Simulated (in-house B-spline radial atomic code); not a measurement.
# Lv³³⁺: excited configurations

Aim: the energies of several excited configurations of Lv³³⁺ above a reference configuration, each from its own self-consistent run.

The numbers are computed with in-house B-spline radial atomic code version 1 (Dirac-Hartree-Fock, average of configuration, Fermi nucleus, basis-set limit), except any that are marked as measured or tabulated.

### 1 The system

```
element       : livermorium (Z = 116)
charge        : +33
electrons     : 83
configuration : [Xe] 4f14 5d10 5f3 6s2
Hamiltonian   : Dirac-Coulomb
nucleus       : Fermi, rms radius 6.123 fm
```

The outer shells:

[Xe] 4f14 5d10 5f3 6s2
```
[Xe] core
4f [↑↓][↑↓][↑↓][↑↓][↑↓][↑↓][↑↓]
5d [↑↓][↑↓][↑↓][↑↓][↑↓]
5f [↑ ][↑ ][↑ ][  ][  ][  ][  ]
6s [↑↓]
```

The boxes draw the filling by Hund's rule, which heavy ions in jj coupling don't follow; these runs average over all states of the configuration.

The configuration is taken from the isoelectronic series, and need not be the lowest at this charge.

The run's settings:

```ini
Z = 116
electrons = 83.0
configuration = [Xe] 4f14 5d10 5f3 6s2
hamiltonian = dirac
method = hf
spin_polarised = False
nucleus = fermi
rms_radius = 6.122588435307758
mass_number = 293
atomic_mass = 293.204583
speed_of_light = 137.035999084
```

The reference is known from an earlier run: -51731.939906 hartree in all. Up to eight levels, counted from the top:

```
orbital  occupation  energy (eV)  <r> (bohr)
  5s1/2           2     -1894.17      0.4149
  5p1/2           2     -1767.06      0.4189
  5p3/2           4     -1466.34      0.4915
  5d3/2           4     -1272.38      0.5044
  5d5/2           6     -1227.47      0.5235
  5f5/2     1.28571     -1002.59      0.5444
  5f7/2     1.71429      -991.23      0.5528
  6s1/2           2      -980.50      0.7258
```

### 2 [Xe] 4f14 5d10 5f2 6s2 9p1

Changes to the settings of step 1:

```diff
@@ -2,3 +2,3 @@
 electrons = 83.0
-configuration = [Xe] 4f14 5d10 5f3 6s2
+configuration = [Xe] 4f14 5d10 5f2 6s2 9p1
 hamiltonian = dirac
```

Main fields of the result record, rounded:

```text
status: converged
iterations: 9
energy [hartree]: {"total": -51706.0428276, "kinetic": 77257.4155669, "nuclear": -143250.029885, "coulomb": 14965.9483196, "exact_exchange": -679.376829245}
breit [hartree]: {"gaunt": 102.0573, "retardation": -10.15686, "frequency_dependence": -2.973508}
qed [hartree]: {"uehling": -40.74805, "wichmann_kroll": 2.61644}
recoil [hartree]: 0.04413269
orbitals [hartree, bohr; first row names the columns]:
  - ["name", "occ", "eps", "<r>"]
  - ["1s1/2", 2.0, -7832.7384, 0.0091518]
  - ["2s1/2", 2.0, -1659.3004, 0.037477]
  - ["2p1/2", 2.0, -1620.8294, 0.0287]
  - ["2p3/2", 4.0, -1131.211, 0.042826]
  - ["3s1/2", 2.0, -480.1421, 0.099958]
  - ["3p1/2", 2.0, -460.74524, 0.092004]
  - ["3p3/2", 4.0, -340.69056, 0.11703]
  - ["3d3/2", 4.0, -309.9607, 0.099656]
  - ["3d5/2", 6.0, -290.5526, 0.1063]
  - ["4s1/2", 2.0, -167.62956, 0.21408]
  - ["4p1/2", 2.0, -157.89697, 0.20917]
  - ["4p3/2", 4.0, -122.66079, 0.25293]
  - ["4d3/2", 4.0, -107.46716, 0.24364]
  - ["4d5/2", 6.0, -101.95887, 0.25492]
  - ["5s1/2", 2.0, -70.746345, 0.41403]
  - ["5p1/2", 2.0, -66.064249, 0.41792]
  - ["5p3/2", 4.0, -54.934246, 0.48976]
  - ["4f5/2", 6.0, -82.165285, 0.23372]
  - ["4f7/2", 8.0, -80.532889, 0.23892]
  - ["5d3/2", 4.0, -47.772156, 0.50207]
  - ["5d5/2", 6.0, -46.102887, 0.52088]
  - ["5f5/2", 0.85714, -37.853652, 0.54013]
  - ["5f7/2", 1.1429, -37.428232, 0.54841]
  - ["6s1/2", 2.0, -36.837927, 0.72065]
  - ["9p1/2", 0.33333, -11.179003, 2.2665]
  - ["9p3/2", 0.66667, -10.403126, 2.4366]
sum_r [bohr^k]: {"-1": 1236.215, "1": 23.55378, "2": 15.31168}
energy_minus_base [hartree]: 25.8970786
```

Run time: 1.4 s. Hardware: 1 thread, shared host.

energy_minus_base is the energy less that of the reference run.

### 3 [Xe] 4f14 5d10 5f2 6s2 8d1

Changes to the settings of step 2:

```diff
@@ -2,3 +2,3 @@
 electrons = 83.0
-configuration = [Xe] 4f14 5d10 5f2 6s2 9p1
+configuration = [Xe] 4f14 5d10 5f2 6s2 8d1
 hamiltonian = dirac
```

Result record:

```text
status: converged
iterations: 9
energy [hartree]: {"total": -51708.1455828, "kinetic": 77258.3631216, "nuclear": -143262.533003, "coulomb": 14975.4303447, "exact_exchange": -679.40604639}
breit [hartree]: {"gaunt": 102.0544, "retardation": -10.15664, "frequency_dependence": -2.972994}
qed [hartree]: {"uehling": -40.74737, "wichmann_kroll": 2.616388}
recoil [hartree]: 0.04413701
orbitals [hartree, bohr; first row names the columns]:
  - ["name", "occ", "eps", "<r>"]
  - ["1s1/2", 2.0, -7832.6233, 0.0091517]
  - ["2s1/2", 2.0, -1659.1754, 0.037477]
  - ["2p1/2", 2.0, -1620.7056, 0.0287]
  - ["2p3/2", 4.0, -1131.0853, 0.042826]
  - ["3s1/2", 2.0, -480.01905, 0.099958]
  - ["3p1/2", 2.0, -460.62151, 0.092004]
  - ["3p3/2", 4.0, -340.56843, 0.11704]
  - ["3d3/2", 4.0, -309.83815, 0.099657]
  - ["3d5/2", 6.0, -290.4305, 0.1063]
  - ["4s1/2", 2.0, -167.51212, 0.21408]
  - ["4p1/2", 2.0, -157.77945, 0.20917]
  - ["4p3/2", 4.0, -122.54468, 0.25294]
  - ["4d3/2", 4.0, -107.35219, 0.24364]
  - ["4d5/2", 6.0, -101.84435, 0.25492]
  - ["5s1/2", 2.0, -70.636819, 0.41406]
  - ["5p1/2", 2.0, -65.955192, 0.41796]
  - ["5p3/2", 4.0, -54.827175, 0.48982]
  - ["4f5/2", 6.0, -82.0494, 0.23373]
  - ["4f7/2", 8.0, -80.417235, 0.23893]
  - ["5d3/2", 4.0, -47.667111, 0.50213]
  - ["5d5/2", 6.0, -45.998512, 0.52095]
  - ["5f5/2", 0.85714, -37.749222, 0.54027]
  - ["5f7/2", 1.1429, -37.32412, 0.54856]
  - ["6s1/2", 2.0, -36.740121, 0.72085]
  - ["8d3/2", 0.4, -12.892511, 1.9097]
  - ["8d5/2", 0.6, -12.679576, 1.9428]
sum_r [bohr^k]: {"-1": 1236.323, "1": 23.10545, "2": 13.16151}
energy_minus_base [hartree]: 23.7943234
```

Run time: 1.6 s. Hardware: 1 thread, shared host.

### 4 Run with [Xe] 4f14 5d10 5f2 6s2 6g1

Changes to the settings of step 3:

```diff
@@ -2,3 +2,3 @@
 electrons = 83.0
-configuration = [Xe] 4f14 5d10 5f2 6s2 8d1
+configuration = [Xe] 4f14 5d10 5f2 6s2 6g1
 hamiltonian = dirac
```

Result record:

```text
status: converged
iterations: 9
energy [hartree]: {"total": -51713.9172995, "kinetic": 77263.3082724, "nuclear": -143308.759754, "coulomb": 15011.0627265, "exact_exchange": -679.528544061}
breit [hartree]: {"gaunt": 102.0445, "retardation": -10.1553, "frequency_dependence": -2.972829}
qed [hartree]: {"uehling": -40.74706, "wichmann_kroll": 2.616369}
recoil [hartree]: 0.04413884
orbitals [hartree, bohr; first row names the columns]:
  - ["name", "occ", "eps", "<r>"]
  - ["1s1/2", 2.0, -7832.2225, 0.0091517]
  - ["2s1/2", 2.0, -1658.7655, 0.037476]
  - ["2p1/2", 2.0, -1620.2988, 0.028699]
  - ["2p3/2", 4.0, -1130.6728, 0.042826]
  - ["3s1/2", 2.0, -479.58183, 0.099956]
  - ["3p1/2", 2.0, -460.18752, 0.092001]
  - ["3p3/2", 4.0, -340.12516, 0.11703]
  - ["3d3/2", 4.0, -309.40116, 0.099652]
  - ["3d5/2", 6.0, -289.9909, 0.1063]
  - ["4s1/2", 2.0, -167.04962, 0.21409]
  - ["4p1/2", 2.0, -157.31799, 0.20918]
  - ["4p3/2", 4.0, -122.08507, 0.25295]
  - ["4d3/2", 4.0, -106.89351, 0.24367]
  - ["4d5/2", 6.0, -101.3864, 0.25496]
  - ["5s1/2", 2.0, -70.206347, 0.41428]
  - ["5p1/2", 2.0, -65.526347, 0.4182]
  - ["5p3/2", 4.0, -54.418078, 0.49021]
  - ["4f5/2", 6.0, -81.593425, 0.23376]
  - ["4f7/2", 8.0, -79.961219, 0.23897]
  - ["5d3/2", 4.0, -47.261788, 0.50265]
  - ["5d5/2", 6.0, -45.597652, 0.52154]
  - ["5f5/2", 0.85714, -37.354493, 0.54119]
  - ["5f7/2", 1.1429, -36.931294, 0.54953]
  - ["6s1/2", 2.0, -36.387156, 0.72218]
  - ["6g7/2", 0.44444, -18.562435, 1.0645]
  - ["6g9/2", 0.55556, -18.52279, 1.0675]
sum_r [bohr^k]: {"-1": 1236.721, "1": 22.25555, "2": 10.31993}
energy_minus_base [hartree]: 18.0226067
```

It took 1.6 s on 1 thread, shared host.

Radial density 4πr²n(r) and radial functions P(r) = rR(r):

| r (bohr) | 4πr²n | 5f7/2 | 6g9/2 |
| --- | --- | --- | --- |
| 0.00117 | 107.7 | 0.0000 | 0.0000 |
| 0.00178 | 149.0 | 0.0000 | 0.0000 |
| 0.00273 | 191.2 | 0.0000 | 0.0000 |
| 0.00417 | 218.5 | 0.0000 | 0.0000 |
| 0.00638 | 215.7 | 0.0001 | 0.0000 |
| 0.00976 | 189.2 | 0.0007 | 0.0000 |
| 0.0149 | 184.2 | 0.0032 | 0.0000 |
| 0.0228 | 224.5 | 0.0138 | 0.0002 |
| 0.0349 | 227.9 | 0.0533 | 0.0010 |
| 0.0534 | 198.8 | 0.1760 | 0.0058 |
| 0.0816 | 241.7 | 0.4623 | 0.0282 |
| 0.125 | 178.8 | 0.8630 | 0.1122 |
| 0.191 | 187.6 | 0.8685 | 0.3353 |
| 0.292 | 114.8 | -0.1450 | 0.6884 |
| 0.447 | 67.78 | -1.4250 | 0.7562 |
| 0.683 | 26.81 | -1.2566 | -0.1164 |
| 1.04 | 3.109 | -0.3225 | -1.1270 |
| 1.60 | 0.3636 | -0.0146 | -0.6004 |
| 2.44 | 0.001981 | -0.0001 | -0.0449 |
| 3.74 | 3.494e-08 | 0.0000 | -0.0002 |

On the record's full grid the radial density has clear maxima near r = 0.0052, 0.028, 0.082, 0.19 bohr.

### 5 [Xe] 4f14 5d9 5f4 6s2

Changes to the settings of step 4:

```diff
@@ -2,3 +2,3 @@
 electrons = 83.0
-configuration = [Xe] 4f14 5d10 5f2 6s2 6g1
+configuration = [Xe] 4f14 5d9 5f4 6s2
 hamiltonian = dirac
```

Result record:

```text
status: converged
iterations: 9
energy [hartree]: {"total": -51722.788413, "kinetic": 77268.5869206, "nuclear": -143372.630816, "coulomb": 15060.4260211, "exact_exchange": -679.170538867}
breit [hartree]: {"gaunt": 102.0132, "retardation": -10.15104, "frequency_dependence": -2.971643}
qed [hartree]: {"uehling": -40.74602, "wichmann_kroll": 2.616305}
recoil [hartree]: 0.04412193
orbitals [hartree, bohr; first row names the columns]:
  - ["name", "occ", "eps", "<r>"]
  - ["1s1/2", 2.0, -7831.6633, 0.0091517]
  - ["2s1/2", 2.0, -1658.1486, 0.037475]
  - ["2p1/2", 2.0, -1619.701, 0.028698]
  - ["2p3/2", 4.0, -1130.0388, 0.042823]
  - ["3s1/2", 2.0, -478.8608, 0.099956]
  - ["3p1/2", 2.0, -459.47491, 0.092]
  - ["3p3/2", 4.0, -339.41169, 0.11704]
  - ["3d3/2", 4.0, -308.69169, 0.09966]
  - ["3d5/2", 6.0, -289.27782, 0.10631]
  - ["4s1/2", 2.0, -166.39338, 0.21415]
  - ["4p1/2", 2.0, -156.65714, 0.20925]
  - ["4p3/2", 4.0, -121.45784, 0.25306]
  - ["4d3/2", 4.0, -106.25205, 0.24409]
  - ["4d5/2", 6.0, -100.75151, 0.25544]
  - ["5s1/2", 2.0, -69.634742, 0.41471]
  - ["5p1/2", 2.0, -64.948415, 0.4187]
  - ["5p3/2", 4.0, -53.881111, 0.49134]
  - ["4f5/2", 6.0, -80.95823, 0.23392]
  - ["4f7/2", 8.0, -79.32948, 0.23914]
  - ["5d3/2", 3.6, -46.8281, 0.50386]
  - ["5d5/2", 5.4, -45.178069, 0.52286]
  - ["5f5/2", 1.7143, -36.847868, 0.54414]
  - ["5f7/2", 2.2857, -36.429312, 0.55258]
  - ["6s1/2", 2.0, -36.048483, 0.72563]
sum_r [bohr^k]: {"-1": 1237.272, "1": 21.81174, "2": 9.457928}
energy_minus_base [hartree]: 9.15149325
```

Wall time 1.1 s (1 thread, shared host).

### 6 [Xe] 4f14 5d10 5f2 6s2 7f1

Changes to the settings of step 5:

```diff
@@ -2,3 +2,3 @@
 electrons = 83.0
-configuration = [Xe] 4f14 5d9 5f4 6s2
+configuration = [Xe] 4f14 5d10 5f2 6s2 7f1
 hamiltonian = dirac
```

Result record:

```text
status: converged
iterations: 9
energy [hartree]: {"total": -51710.8326834, "kinetic": 77260.5796651, "nuclear": -143281.636286, "coulomb": 14989.6656411, "exact_exchange": -679.441703897}
breit [hartree]: {"gaunt": 102.0503, "retardation": -10.1561, "frequency_dependence": -2.972849}
qed [hartree]: {"uehling": -40.74723, "wichmann_kroll": 2.616379}
recoil [hartree]: 0.04413648
orbitals [hartree, bohr; first row names the columns]:
  - ["name", "occ", "eps", "<r>"]
  - ["1s1/2", 2.0, -7832.4574, 0.0091517]
  - ["2s1/2", 2.0, -1659.0022, 0.037476]
  - ["2p1/2", 2.0, -1620.5348, 0.028699]
  - ["2p3/2", 4.0, -1130.91, 0.042826]
  - ["3s1/2", 2.0, -479.83272, 0.099958]
  - ["3p1/2", 2.0, -460.43626, 0.092004]
  - ["3p3/2", 4.0, -340.3826, 0.11704]
  - ["3d3/2", 4.0, -309.65306, 0.099657]
  - ["3d5/2", 6.0, -290.24486, 0.1063]
  - ["4s1/2", 2.0, -167.33183, 0.21409]
  - ["4p1/2", 2.0, -157.59879, 0.20918]
  - ["4p3/2", 4.0, -122.36832, 0.25295]
  - ["4d3/2", 4.0, -107.17457, 0.24367]
  - ["4d5/2", 6.0, -101.66761, 0.25495]
  - ["5s1/2", 2.0, -70.472064, 0.41413]
  - ["5p1/2", 2.0, -65.79083, 0.41803]
  - ["5p3/2", 4.0, -54.668348, 0.48994]
  - ["4f5/2", 6.0, -81.871517, 0.23375]
  - ["4f7/2", 8.0, -80.239791, 0.23895]
  - ["5d3/2", 4.0, -47.509097, 0.5023]
  - ["5d5/2", 6.0, -45.841713, 0.52114]
  - ["5f5/2", 0.85714, -37.596402, 0.54004]
  - ["5f7/2", 1.1429, -37.171857, 0.54833]
  - ["6s1/2", 2.0, -36.598873, 0.72126]
  - ["7f5/2", 0.42857, -15.511801, 1.4862]
  - ["7f7/2", 0.57143, -15.408941, 1.4969]
sum_r [bohr^k]: {"-1": 1236.488, "1": 22.67182, "2": 11.51424}
energy_minus_base [hartree]: 21.1072228
```

It took 1.4 s on 1 thread, shared host.

### 7 All configurations in order

| net move | configuration | energy above the reference (eV) | largest <r> (bohr) |
| --- | --- | --- | --- |
| 5d → 5f | [Xe] 4f14 5d9 5f4 6s2 | 249.02 | 0.726 |
| 5f → 6g | [Xe] 4f14 5d10 5f2 6s2 6g1 | 490.42 | 1.07 |
| 5f → 7f | [Xe] 4f14 5d10 5f2 6s2 7f1 | 574.36 | 1.50 |
| 5f → 8d | [Xe] 4f14 5d10 5f2 6s2 8d1 | 647.48 | 1.94 |
| 5f → 9p | [Xe] 4f14 5d10 5f2 6s2 9p1 | 704.70 | 2.44 |

Quantum defects of the promoted electron, δ = n − ζ/√(−2ε) with ζ = 34 and ε its orbital energy in hartree:

| promotion | δ |
| --- | --- |
| 5f → 7f | 0.884 |
| 5f → 8d | 1.271 |
| 5f → 9p | 1.637 |

**Reading.** The lowest of them is 5d → 5f at 249.02 eV and the highest 5f → 9p at 704.70 eV. Two partly filled shells share a symmetry and can mix in the average, which may lower the energy, for: 5f → 7f. These are averages over configurations, without correlation, not spectroscopic levels.
